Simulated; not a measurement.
# Se3S: from a guess to a relaxed structure, part 2 of 4

Aim: relax a trial structure of Se3S and see where it ends, then test the end with a random kick.

DFT PBE, scalar-relativistic, plane waves, PAW. Earlier steps stand in the parts before.

### Step 3. Coarse relaxation

input.yaml, as its differences from that of step 2:

```diff
@@ -23 +23,6 @@
   eigenvalues: true
+relax:
+  adjacent_minimum: "off"
+  f_tol: 0.04
+  max_steps: 70
+  cell: { stress_tol: 0.4 }
```

The run is started by

```console
$ dft run input.yaml --threads 1 --pin off --max-ram 2048MiB --backend cpu --events-out ev --progress --plain --runs-dir out
```

Standard output:

```text
Warning: RAYON_NUM_THREADS=1 ignored (pool sized by the plan → 1); use --threads N
Engine: dft, x86_64-unknown-linux-gnu
Pseudopotentials: kind: paw
Pseudopotential: Se, paw, valence charge 16, recommended cutoff 420 eV (normal), Se.paw
Pseudopotential: S, paw, valence charge 6, recommended cutoff 420 eV (normal), S.paw
Functional definition: PBE
  parameter kappa = 0.804
  parameter beta = 0.06672455060314922
  exchange = pbe_x(kappa = kappa, mu = beta*pi^2/3)
  correlation = pbe_c(beta = beta)
Crystal: 4 atoms, lattice volume = 89.679 Å³
Basis set: ecut = 420 eV, 1759 PW (Γ), exchange–correlation on 60×60×64 points (8 copies of the dense FFT grid, shifted against one another)
Bands: 33, of which v1, the nominal top of the filled ones, is band 27 counted from 1 (26 counted from 0)
Symmetry: 16 space group operations
Space group: P4/mmm (ITA 123), of the structure as read, at distance tolerance 4.5e-5 Å
k-points: 18 of 64
Non-local potential: Se, projectors of the file, l = 0: 2, l = 1: 2, l = 2: 3, l = 3: 1
Non-local potential: S, projectors of the file, l = 0: 2, l = 1: 2, l = 2: 2
PAW form: soft (Blöchl's): semilocal exchange-correlation on the pseudo side does not see the compensation charge
PAW one-centre angular grid: Se, 590 points (default); XC on 64 Gauss nodes
PAW one-centre angular grid: S, 110 points (default); XC on 64 Gauss nodes
Initial density: superposition of atomic densities (neutral atoms: chi_scale 0, normalization atom), corrected by the library's trained network
Initial wavefunctions: pseudopotential atomic-orbital guess
Functional: x = pbe(κ = 0.804, μ = 0.2195149727645171), c = pbe(β = 0.06672455060314922)
SCF iter   1: F=—  HF=-17305.494111 eV  |F-HF|=—  |Δ(HF+E_count)|=         —  Δρ=1.77e-3  dr2=3.50e-3  ethr=1.77e-3  ⟨swp⟩=6.2  Hψ=2306  notcnv=0
preconditioner: auto → Kerker (q_TF=auto, 2.507 Å⁻¹)  [metal: Δε(μ)=0.047 eV  Ē_g=9.113 eV  σ=0.100 eV  W_gap=0.26  n_scr=26 (ndim 8)  ℏωp=19.2 eV  f_vac=0.000  D(μ)=4.75/eV (n_scr^D=32)]
SCF iter   2: F=—  HF=-17305.493979 eV  |F-HF|=—  |Δ(HF+E_count)|=   1.32e-4  Δρ=1.09e-3  dr2=1.47e-3  ethr=6.48e-6  ⟨swp⟩=1.7  Hψ=780  notcnv=0
SCF iter   3: F=—  HF=-17305.494184 eV  |F-HF|=—  |Δ(HF+E_count)|=   2.05e-4  Δρ=1.77e-4  dr2=1.55e-5  ethr=2.72e-6  ⟨swp⟩=2.0  Hψ=777  notcnv=0
SCF iter   4: F=—  HF=-17305.494173 eV  |F-HF|=—  |Δ(HF+E_count)|=   1.13e-5  Δρ=5.99e-5  dr2=4.66e-6  ethr=2.87e-8  ⟨swp⟩=2.5  Hψ=954  notcnv=0
SCF iter   5: F=—  HF=-17305.494174 eV  |F-HF|=—  |Δ(HF+E_count)|=   9.93e-7  Δρ=1.68e-5  dr2=3.39e-7  ethr=8.63e-9  ⟨swp⟩=2.0  Hψ=1054  notcnv=0
SCF iter   6: F=—  HF=-17305.494174 eV  |F-HF|=—  |Δ(HF+E_count)|=   9.15e-8  Δρ=9.99e-6  dr2=1.25e-7  ethr=1.85e-10  ⟨swp⟩=6.8  Hψ=2658  notcnv=0
SCF iter   7: F=-17305.494174 eV  HF=-17305.494174 eV  |F-HF|=1.30e-9  |Δ(HF+E_count)|=   7.12e-8  Δρ=2.58e-6  dr2=1.04e-8  ethr=1.85e-10  ⟨swp⟩=4.2  Hψ=1921  notcnv=0
SCF 1 converged in 7 iterations: F = -17305.494174 eV  dr2 = 1.04e-8
relax step   1: F+E_penalty+E_count = -17305.49417362 eV  Δ(F+E_penalty+E_count) = +0.000e0 eV  max|allowed force component| = 3.254e-30 eV/Å  Δτ_max = 0.0000 Å  P = -7.723 GPa  Ω = 89.679 Å³  (7 SCF iters, dr2 threshold 1.00e-7 eV, accepted)
Crystal: 4 atoms, lattice volume = 77.635 Å³
Basis set: ecut = 420 eV, 1511 PW (Γ), exchange–correlation on 60×60×64 points (8 copies of the dense FFT grid, shifted against one another)
Initial density: handed on by an earlier stage of this run
Initial wavefunctions: those handed on with the density
iter 1 solved again at ethr=7.63e-6 eV; its pass at ethr=3.10e-3 eV (dr2=4.12e-3 eV) is discarded
SCF iter   1: F=—  HF=-17305.846763 eV  |F-HF|=—  |Δ(HF+E_count)|=         —  Δρ=1.87e-3  dr2=4.10e-3  ethr=7.63e-6  ⟨swp⟩=1.4  Hψ=2863  notcnv=0
preconditioner: auto → Kerker (q_TF=auto, 2.568 Å⁻¹)  [metal: Δε(μ)=0.099 eV  Ē_g=9.753 eV  σ=0.100 eV  W_gap=0.50  n_scr=26 (ndim 8)  ℏωp=20.6 eV  f_vac=0.000  D(μ)=3.62/eV (n_scr^D=26)]
SCF iter   2: F=—  HF=-17305.846135 eV  |F-HF|=—  |Δ(HF+E_count)|=   6.28e-4  Δρ=9.89e-4  dr2=9.45e-4  ethr=7.60e-6  ⟨swp⟩=2.8  Hψ=1030  notcnv=0
preconditioner: auto → Resta (q_TF=auto, 2.568 Å⁻¹)  ε∞=5.5  [insulator: Δε(μ)=0.102 eV  Ē_g=9.752 eV  σ=0.100 eV  W_gap=0.51  n_scr=26 (ndim 8)  ℏωp=20.6 eV  f_vac=0.000  D(μ)=3.57/eV (n_scr^D=26)  ε∞_Penn≈5.5]
SCF iter   3: F=—  HF=-17305.846077 eV  |F-HF|=—  |Δ(HF+E_count)|=   5.80e-5  Δρ=3.31e-4  dr2=1.09e-4  ethr=1.75e-6  ⟨swp⟩=2.0  Hψ=649  notcnv=0
SCF iter   4: F=—  HF=-17305.846163 eV  |F-HF|=—  |Δ(HF+E_count)|=   8.60e-5  Δρ=8.61e-5  dr2=5.16e-6  ethr=2.02e-7  ⟨swp⟩=2.1  Hψ=817  notcnv=0
SCF iter   5: F=—  HF=-17305.846165 eV  |F-HF|=—  |Δ(HF+E_count)|=   2.32e-6  Δρ=2.62e-5  dr2=7.36e-7  ethr=9.55e-9  ⟨swp⟩=2.0  Hψ=1075  notcnv=0
SCF iter   6: F=-17305.846165 eV  HF=-17305.846165 eV  |F-HF|=1.12e-8  |Δ(HF+E_count)|=   7.31e-8  Δρ=7.94e-6  dr2=4.60e-8  ethr=7.41e-10  ⟨swp⟩=5.3  Hψ=2524  notcnv=0
SCF 2 converged in 6 iterations: F = -17305.846165 eV  dr2 = 4.60e-8
relax step   2: F+E_penalty+E_count = -17305.84616478 eV  Δ(F+E_penalty+E_count) = -3.520e-1 eV  max|allowed force component| = 2.336e-30 eV/Å  Δτ_max = 0.0000 Å  P = -0.467 GPa  Ω = 77.635 Å³  energy of the carried Pulay correction = +7.018e-4 eV  (6 SCF iters, dr2 threshold 4.00e-7 eV, accepted)
Crystal: 4 atoms, lattice volume = 76.741 Å³
Basis set: ecut = 420 eV, 1475 PW (Γ), exchange–correlation on 60×60×64 points (8 copies of the dense FFT grid, shifted against one another)
iter 1 solved again at ethr=2.05e-6 eV; its pass at ethr=3.10e-3 eV (dr2=1.11e-3 eV) is discarded
SCF iter   1: F=—  HF=-17305.860461 eV  |F-HF|=—  |Δ(HF+E_count)|=         —  Δρ=1.23e-3  dr2=1.04e-3  ethr=2.05e-6  ⟨swp⟩=2.0  Hψ=3124  notcnv=0
preconditioner: auto → Resta (q_TF=auto, 2.573 Å⁻¹)  ε∞=5.5  [insulator: Δε(μ)=0.108 eV  Ē_g=9.813 eV  σ=0.100 eV  W_gap=0.54  n_scr=26 (ndim 8)  ℏωp=20.8 eV  f_vac=0.000  D(μ)=3.66/eV (n_scr^D=28)  ε∞_Penn≈5.5]
SCF iter   2: F=—  HF=-17305.860321 eV  |F-HF|=—  |Δ(HF+E_count)|=   1.41e-4  Δρ=6.79e-4  dr2=3.18e-4  ethr=1.93e-6  ⟨swp⟩=1.0  Hψ=594  notcnv=0
SCF iter   3: F=—  HF=-17305.860390 eV  |F-HF|=—  |Δ(HF+E_count)|=   6.91e-5  Δρ=8.31e-5  dr2=4.60e-6  ethr=5.89e-7  ⟨swp⟩=2.3  Hψ=810  notcnv=0
SCF iter   4: F=—  HF=-17305.860388 eV  |F-HF|=—  |Δ(HF+E_count)|=   1.35e-6  Δρ=4.61e-5  dr2=1.03e-6  ethr=8.52e-9  ⟨swp⟩=2.0  Hψ=1073  notcnv=0
iter 5 did not close the SCF: its close was put off for the readings that it lacked (scf_convergence_deferred on its scf_iter line)
SCF iter   5: F=-17305.860389 eV  HF=-17305.860389 eV  |F-HF|=1.27e-8  |Δ(HF+E_count)|=   5.07e-7  Δρ=6.24e-6  dr2=3.24e-8  ethr=1.91e-9  ⟨swp⟩=2.3  Hψ=823  notcnv=0
SCF iter   6: F=-17305.860389 eV  HF=-17305.860389 eV  |F-HF|=4.55e-10  |Δ(HF+E_count)|=   1.64e-8  Δρ=1.42e-6  dr2=1.55e-9  ethr=6.00e-11  ⟨swp⟩=2.1  Hψ=1901  notcnv=0
SCF 3 converged in 6 iterations: F = -17305.860389 eV  dr2 = 1.55e-9
relax step   3: F+E_penalty+E_count = -17305.86038890 eV  Δ(F+E_penalty+E_count) = -1.422e-2 eV  max|allowed force component| = 3.340e-30 eV/Å  Δτ_max = 0.0000 Å  P = +0.386 GPa  Ω = 76.741 Å³  energy of the carried Pulay correction = +7.584e-4 eV  (6 SCF iters, dr2 threshold 4.00e-7 eV, accepted)
[... from here on, the SCF cycles and remarks between the steps are left out ...]
relax step   4: F+E_penalty+E_count = -17305.99310602 eV  Δ(F+E_penalty+E_count) = -1.327e-1 eV  max|allowed force component| = 1.719e-30 eV/Å  Δτ_max = 0.0000 Å  P = +1.414 GPa  Ω = 75.893 Å³  energy of the carried Pulay correction = +8.137e-4 eV  (7 SCF iters, dr2 threshold 4.00e-7 eV, accepted)
relax step   5: F+E_penalty+E_count = -17306.17256781 eV  Δ(F+E_penalty+E_count) = -1.795e-1 eV  max|allowed force component| = 6.656e-31 eV/Å  Δτ_max = 0.0000 Å  P = +1.710 GPa  Ω = 75.870 Å³  energy of the carried Pulay correction = +8.166e-4 eV  (7 SCF iters, dr2 threshold 4.00e-7 eV, accepted)
relax step   6: F+E_penalty+E_count = -17306.36357363 eV  Δ(F+E_penalty+E_count) = -1.910e-1 eV  max|allowed force component| = 1.664e-31 eV/Å  Δτ_max = 0.0000 Å  P = +3.420 GPa  Ω = 75.704 Å³  energy of the carried Pulay correction = +8.287e-4 eV  (6 SCF iters, dr2 threshold 4.00e-7 eV, accepted)
relax step   7: F+E_penalty+E_count = -17306.57098725 eV  Δ(F+E_penalty+E_count) = -2.074e-1 eV  max|allowed force component| = 4.684e-30 eV/Å  Δτ_max = 0.0000 Å  P = +2.503 GPa  Ω = 77.892 Å³  energy of the carried Pulay correction = +6.918e-4 eV  (7 SCF iters, dr2 threshold 4.00e-7 eV, accepted)
relax step   8: F+E_penalty+E_count = -17306.83868756 eV  Δ(F+E_penalty+E_count) = -2.677e-1 eV  max|allowed force component| = 4.733e-30 eV/Å  Δτ_max = 0.0000 Å  P = +2.240 GPa  Ω = 79.339 Å³  energy of the carried Pulay correction = +6.038e-4 eV  (7 SCF iters, dr2 threshold 4.00e-7 eV, accepted)
relax step   9: F+E_penalty+E_count = -17307.05793058 eV  Δ(F+E_penalty+E_count) = -2.192e-1 eV  max|allowed force component| = 7.889e-30 eV/Å  Δτ_max = 0.0000 Å  P = +1.708 GPa  Ω = 80.766 Å³  energy of the carried Pulay correction = +5.187e-4 eV  (8 SCF iters, dr2 threshold 4.00e-7 eV, accepted)
relax step  10: F+E_penalty+E_count = -17307.23417585 eV  Δ(F+E_penalty+E_count) = -1.762e-1 eV  max|allowed force component| = 8.875e-31 eV/Å  Δτ_max = 0.0000 Å  P = +1.661 GPa  Ω = 81.257 Å³  energy of the carried Pulay correction = +4.907e-4 eV  (8 SCF iters, dr2 threshold 4.00e-7 eV, accepted)
relax step  11: F+E_penalty+E_count = -17307.39768756 eV  Δ(F+E_penalty+E_count) = -1.635e-1 eV  max|allowed force component| = 3.913e-31 eV/Å  Δτ_max = 0.0000 Å  P = +1.016 GPa  Ω = 82.062 Å³  energy of the carried Pulay correction = +4.443e-4 eV  (7 SCF iters, dr2 threshold 4.00e-7 eV, accepted)
relax step  12: F+E_penalty+E_count = -17307.44090017 eV  Δ(F+E_penalty+E_count) = -4.321e-2 eV  max|allowed force component| = 3.759e-31 eV/Å  Δτ_max = 0.0000 Å  P = +3.811 GPa  Ω = 80.914 Å³  energy of the carried Pulay correction = +5.146e-4 eV  (6 SCF iters, dr2 threshold 4.00e-7 eV, accepted)
relax step  13: F+E_penalty+E_count = -17307.46614942 eV  Δ(F+E_penalty+E_count) = -2.525e-2 eV  max|allowed force component| = 1.134e-30 eV/Å  Δτ_max = 0.0000 Å  P = -2.026 GPa  Ω = 85.964 Å³  energy of the carried Pulay correction = +2.203e-4 eV  (6 SCF iters, dr2 threshold 4.00e-7 eV, accepted)
relax step  14: F+E_penalty+E_count = -17307.47926985 eV  Δ(F+E_penalty+E_count) = -1.312e-2 eV  max|allowed force component| = 3.883e-31 eV/Å  Δτ_max = 0.0000 Å  P = -0.091 GPa  Ω = 83.955 Å³  energy of the carried Pulay correction = +3.351e-4 eV  (6 SCF iters, dr2 threshold 4.00e-7 eV, accepted)
relax step  15: F+E_penalty+E_count = -17307.75251689 eV  Δ(F+E_penalty+E_count) = -2.732e-1 eV  max|allowed force component| = 2.789e-31 eV/Å  Δτ_max = 0.0000 Å  P = +2.856 GPa  Ω = 83.955 Å³  stress off target by 8.52e0 GPa  SCF on the basis re-selected at this cell (its energy is not comparable with the rows above)  (8 SCF iters)
relax step  16: F+E_penalty+E_count = -17307.88071442 eV  Δ(F+E_penalty+E_count) = -1.282e-1 eV  max|allowed force component| = 3.698e-31 eV/Å  Δτ_max = 0.0000 Å  P = +2.189 GPa  Ω = 86.644 Å³  energy of the carried Pulay correction = -1.327e-4 eV  (6 SCF iters, dr2 threshold 4.00e-7 eV, accepted)
relax step  17: F+E_penalty+E_count = -17307.97071153 eV  Δ(F+E_penalty+E_count) = -9.000e-2 eV  max|allowed force component| = 2.835e-31 eV/Å  Δτ_max = 0.0000 Å  P = +1.364 GPa  Ω = 89.740 Å³  energy of the carried Pulay correction = -2.842e-4 eV  (7 SCF iters, dr2 threshold 4.00e-7 eV, accepted)
relax step  18: F+E_penalty+E_count = -17308.03419973 eV  Δ(F+E_penalty+E_count) = -6.349e-2 eV  max|allowed force component| = 3.944e-31 eV/Å  Δτ_max = 0.0000 Å  P = +0.920 GPa  Ω = 92.705 Å³  energy of the carried Pulay correction = -4.204e-4 eV  (6 SCF iters, dr2 threshold 4.00e-7 eV, accepted)
relax step  19: F+E_penalty+E_count = -17308.07247369 eV  Δ(F+E_penalty+E_count) = -3.827e-2 eV  max|allowed force component| = 7.149e-31 eV/Å  Δτ_max = 0.0000 Å  P = +0.527 GPa  Ω = 95.684 Å³  energy of the carried Pulay correction = -5.521e-4 eV  (6 SCF iters, dr2 threshold 4.00e-7 eV, accepted)
relax step  20: F+E_penalty+E_count = -17308.09343860 eV  Δ(F+E_penalty+E_count) = -2.096e-2 eV  max|allowed force component| = 2.169e-30 eV/Å  Δτ_max = 0.0000 Å  P = +0.208 GPa  Ω = 98.731 Å³  energy of the carried Pulay correction = -6.806e-4 eV  (5 SCF iters, dr2 threshold 4.00e-7 eV, accepted)
relax step  21: F+E_penalty+E_count = -17308.09890879 eV  Δ(F+E_penalty+E_count) = -5.470e-3 eV  max|allowed force component| = 2.958e-30 eV/Å  Δτ_max = 0.0000 Å  P = +0.009 GPa  Ω = 101.030 Å³  energy of the carried Pulay correction = -7.733e-4 eV  (5 SCF iters, dr2 threshold 4.00e-7 eV, accepted)
relax step  22: F+E_penalty+E_count = -17308.11131044 eV  Δ(F+E_penalty+E_count) = -1.240e-2 eV  max|allowed force component| = 3.698e-30 eV/Å  Δτ_max = 0.0000 Å  P = +0.227 GPa  Ω = 101.030 Å³  stress off target by 6.44e-1 GPa  SCF on the basis re-selected at this cell (its energy is not comparable with the rows above)  (6 SCF iters)
relax step  23: F+E_penalty+E_count = -17308.11857282 eV  Δ(F+E_penalty+E_count) = -7.262e-3 eV  max|allowed force component| = 8.875e-31 eV/Å  Δτ_max = 0.0000 Å  P = +0.139 GPa  Ω = 103.465 Å³  energy of the carried Pulay correction = -1.077e-4 eV  (5 SCF iters, dr2 threshold 4.00e-7 eV, accepted)
relax step  24: F+E_penalty+E_count = -17308.12288579 eV  Δ(F+E_penalty+E_count) = -4.313e-3 eV  max|allowed force component| = 2.367e-30 eV/Å  Δτ_max = 0.0000 Å  P = +0.042 GPa  Ω = 106.480 Å³  energy of the carried Pulay correction = -2.585e-4 eV  (8 SCF iters, accepted)
relax step  25: F+E_penalty+E_count = -17308.12374872 eV  Δ(F+E_penalty+E_count) = -8.629e-4 eV  max|allowed force component| = 3.575e-31 eV/Å  Δτ_max = 0.0000 Å  P = +0.016 GPa  Ω = 108.296 Å³  energy of the carried Pulay correction = -3.585e-4 eV  (7 SCF iters, accepted)
Basis set: ecut = 420 eV, 2107 PW (Γ), exchange–correlation on 50×50×120 points (8 copies of the dense FFT grid, shifted against one another)
iter 1 solved again at ethr=7.07e-8 eV; its pass at ethr=3.10e-3 eV (dr2=3.82e-5 eV) is discarded
SCF iter   1: F=—  HF=-17308.093856 eV  |F-HF|=—  |Δ(HF+E_count)|=         —  Δρ=9.11e-4  dr2=3.71e-5  ethr=7.07e-8  ⟨swp⟩=3.2  Hψ=3996  notcnv=0
preconditioner: auto → LDOS  [metal: Δε(μ)=0.076 eV  Ē_g=10.088 eV  σ=0.100 eV  W_gap=0.38  n_scr=26 (ndim 8)  ℏωp=17.5 eV  f_vac=0.182  D(μ)=2.89/eV (n_scr^D=16)  β→1.0]
SCF iter   2: F=—  HF=-17308.124095 eV  |F-HF|=—  |Δ(HF+E_count)|=   3.02e-2  Δρ=7.62e-5  dr2=1.49e-5  ethr=6.88e-8  ⟨swp⟩=2.7  Hψ=839  notcnv=0
SCF iter   3: F=—  HF=-17308.124066 eV  |F-HF|=—  |Δ(HF+E_count)|=   2.84e-5  Δρ=3.76e-5  dr2=1.56e-6  ethr=2.76e-8  ⟨swp⟩=2.0  Hψ=785  notcnv=0
SCF iter   4: F=—  HF=-17308.124092 eV  |F-HF|=—  |Δ(HF+E_count)|=   2.56e-5  Δρ=1.01e-5  dr2=3.70e-7  ethr=2.88e-9  ⟨swp⟩=2.0  Hψ=687  notcnv=0
SCF iter   5: F=—  HF=-17308.124092 eV  |F-HF|=—  |Δ(HF+E_count)|=   4.31e-7  Δρ=2.03e-6  dr2=6.60e-9  ethr=6.85e-10  ⟨swp⟩=2.2  Hψ=999  notcnv=0
SCF iter   6: F=-17308.124092 eV  HF=-17308.124092 eV  |F-HF|=3.55e-9  |Δ(HF+E_count)|=   1.24e-8  Δρ=6.73e-7  dr2=5.81e-10  ethr=4.74e-12  ⟨swp⟩=4.2  Hψ=2143  notcnv=0
SCF 26 converged in 6 iterations: F = -17308.124092 eV  dr2 = 5.81e-10
relax step  26: F+E_penalty+E_count = -17308.12409241 eV  Δ(F+E_penalty+E_count) = -3.437e-4 eV  max|allowed force component| = 4.869e-31 eV/Å  Δτ_max = 0.0000 Å  P = +0.014 GPa  Ω = 108.296 Å³  stress off target by 4.09e-2 GPa  SCF on the basis re-selected at this cell (its energy is not comparable with the rows above)  (6 SCF iters)
basis re-selected at this cell: Δ(F+E_penalty+E_count) = -3.437e-4 eV, ΔP = -0.001 GPa vs the last step (what re-selecting the basis moved, of the pressure what is left beyond the Pulay correction that the steps carried, after the strain that the cell walked since its last selection, with what the two solves' SCF thresholds leave and, on support functions, any second-order correction that the steps lacked; it is no measure of the basis error at this ecutwfc). The dense FFT grid was sized anew with the basis: this SCF ran on 25×25×60 points, the steps before it on 25×25×54, so part of this shift can come from that change (see relax.cell in the input reference). This SCF's stress stands 4.09e-2 GPa from its target on what of the cell is left free (relax.cell.stress_tol is 4.00e-1 GPa) and its largest allowed force component is 4.87e-31 eV/Å (relax.f_tol is 4.00e-2 eV/Å): within both
SCF converged after 6 iterations
Free energy (F): -17308.124092 eV
Harris-Foulkes:  -17308.124092 eV  (|F-HF|=3.55e-9)
Internal energy: -17308.109847 eV  (E = F + TS)
E sigma→0 (E₀):  -17308.116970 eV
Entropy (-TS):   -0.014246 eV (-3.561 meV/atom)
Fermi energy:    5.804444 eV
--- Per-component energies (eV) ---
  E_band       = -1285.879861
  E_kinetic    = 454.056114
  E_local      = -8854.998863  (includes V_loc(G=0)·N_el)
  E_nonlocal   = -1753.002582
  E_hartree    = 4299.591086
  E_xc         = -406.140550
  E_vxc        = -377.126118  (∫ρ·V_xc dr)
  E_paw        = -6336.939133  (= ΣΔE_a)
  E_vpaw       = 646.010662  (= ΣTr[D̂ρ^β])
  E_aug_tail   = -0.001783  (compensation charges beyond the density's cutoff)
  E_ewald      = -4710.674136
  E_smearing   = -0.014246  (= −TS)
  E_closure    = -0.000000  (closes the sum)
  Σ components = -17308.124092   (vs F -17308.124092, Δ=0.00e0)
--- Forces (eV/Å), atoms counted from 1 ---
  atom   1  Se    -0.00000000    -0.00000000     0.00000000
  atom   2  Se     0.00000000     0.00000000     0.00000000
  atom   3  Se     0.00000000    -0.00000000     0.00000000
  atom   4  S      0.00000000     0.00000000     0.00000000
  max |Σ_I F_I| component: 4.19e-31 eV/Å
--- Stress (GPa, compression-positive) ---
        0.000776      -0.000000       0.000000
       -0.000000       0.000776       0.000000
        0.000000       0.000000       0.040924
  P = ⅓ Tr σ = 0.0142 GPa (0.142 kbar)
--- Band table (eV; the first three rows and the last of 18) ---
  k-point 0: bands = ["-42.6502", "-42.6163", "-42.5767", "-42.5745", "-42.5725", "-42.5464", "-42.4070", "-42.4070", "-42.3893", "-42.3893", "-42.3562", "-42.3511", "-42.3511", "-42.3178", "-42.2796", "-10.3178", "-9.6180", "-3.3346", "-3.2487", "1.0576", "1.1642", "1.1642", "1.4927", "1.4927", "2.5042", "6.9543", "7.2367", "9.4935", "9.4935", "9.6918", "9.7155", "10.0264", "10.0264"]
  k-point 1: bands = ["-42.6502", "-42.6163", "-42.5767", "-42.5745", "-42.5725", "-42.5464", "-42.4070", "-42.4070", "-42.3893", "-42.3893", "-42.3562", "-42.3511", "-42.3511", "-42.3178", "-42.2796", "-10.3158", "-9.6210", "-3.3346", "-3.2487", "1.1672", "1.1672", "1.2179", "1.4892", "1.4892", "2.2557", "6.9453", "7.2317", "9.4941", "9.4941", "9.7267", "10.0254", "10.0254", "10.1431"]
  k-point 2: bands = ["-42.6502", "-42.6163", "-42.5767", "-42.5745", "-42.5725", "-42.5464", "-42.4070", "-42.4070", "-42.3893", "-42.3893", "-42.3562", "-42.3511", "-42.3511", "-42.3178", "-42.2796", "-10.3138", "-9.6240", "-3.3346", "-3.2487", "1.1703", "1.1703", "1.4856", "1.4856", "1.5244", "1.8661", "6.9373", "7.2267", "9.4948", "9.4948", "9.7427", "10.0244", "10.0244", "10.1612"]
  k-point 17: bands = ["-42.6026", "-42.6026", "-42.5948", "-42.5948", "-42.5733", "-42.5729", "-42.4089", "-42.4089", "-42.3878", "-42.3877", "-42.3513", "-42.3513", "-42.3329", "-42.3329", "-42.2789", "-6.9466", "-6.9466", "-6.6294", "-6.4017", "-1.4645", "-1.4613", "-0.9079", "-0.9079", "4.4140", "4.5557", "4.5557", "4.8381", "11.1365", "11.1791", "11.2258", "11.2258", "11.4306", "11.4306"]
--- Relaxed structure (23 steps of the walk, 23 accepted, 3 SCFs on fresh bases) ---
  F+E_penalty+E_count = -17308.12409241 eV   max|allowed force component| = 4.869e-31 eV/Å   (the final SCF, on the basis selected at the relaxed cell)
  cell:  # Å, volume = 108.2955 Å³
    - [3.638466951315041, -2.7876346273232765e-33, 4.13329797433086e-33]
    - [-7.401650562203182e-33, 3.6384669513150416, -8.459029213946494e-33]
    - [-7.731265083305476e-34, -8.504297348965178e-33, 8.18038145890138]
  atoms:
    - { symbol: Se, position: [-4.569493959094112e-34, 0.5, 0.5] }
    - { symbol: Se, position: [0.5, -9.374554067511026e-34, 0.5] }
    - { symbol: Se, position: [0.5, 0.5, -2.3064282801254296e-34] }
    - { symbol: S, position: [5.507088800800698e-34, 8.264651821852048e-34, 2.2432496307506297e-34] }
```

It took 48 s on 1 thread of Intel Xeon 6975P-C (Granite Rapids), shared host; peak memory 0.44 GiB.

Relaxation path:

```csv
step,E - E(step 1) (eV/cell),largest force component (eV/Å),pressure (GPa),volume (Å³)
1,0.0000,0.0000,-7.72,89.68
2,-0.3520,0.0000,-0.47,77.63
3,-0.3662,0.0000,0.39,76.74
4,-0.4989,0.0000,1.41,75.89
5,-0.6784,0.0000,1.71,75.87
6,-0.8694,0.0000,3.42,75.70
7,-1.0768,0.0000,2.50,77.89
8,-1.3445,0.0000,2.24,79.34
9,-1.5638,0.0000,1.71,80.77
10,-1.7400,0.0000,1.66,81.26
11,-1.9035,0.0000,1.02,82.06
12,-1.9467,0.0000,3.81,80.91
13,-1.9720,0.0000,-2.03,85.96
14,-1.9851,0.0000,-0.09,83.95
15,-2.2583,0.0000,2.86,83.95
16,-2.3865,0.0000,2.19,86.64
17,-2.4765,0.0000,1.36,89.74
18,-2.5400,0.0000,0.92,92.70
19,-2.5783,0.0000,0.53,95.68
20,-2.5993,0.0000,0.21,98.73
21,-2.6047,0.0000,0.01,101.03
22,-2.6171,0.0000,0.23,101.03
23,-2.6244,0.0000,0.14,103.47
24,-2.6287,0.0000,0.04,106.48
25,-2.6296,0.0000,0.02,108.30
26,-2.6299,0.0000,0.01,108.30
```

Step 1 is the start. Steps 15, 22, 26 each repeat the geometry before them on a plane-wave basis chosen anew, so the energy can jump there without any move.

|  | before | after | change |
| --- | --- | --- | --- |
| a (Å) | 4.468 | 3.638 | -18.6 % |
| b (Å) | 4.468 | 3.638 | -18.6 % |
| c (Å) | 4.492 | 8.180 | +82.1 % |
| volume (Å³/atom) | 22.42 | 27.07 | +20.8 % |
| shortest distance (Å) | 3.159 | 2.573 | -18.6 % |
| space group (0.01 Å) | P4/mmm | P4/mmm | same |

The end holds layers, chains or molecules that no bond joins, and this functional has no dispersion term, so the space between them comes out too large.

The run keeps the 16 symmetry operations of the start, so it could not have lowered the symmetry.

[end of part 2 of 4]
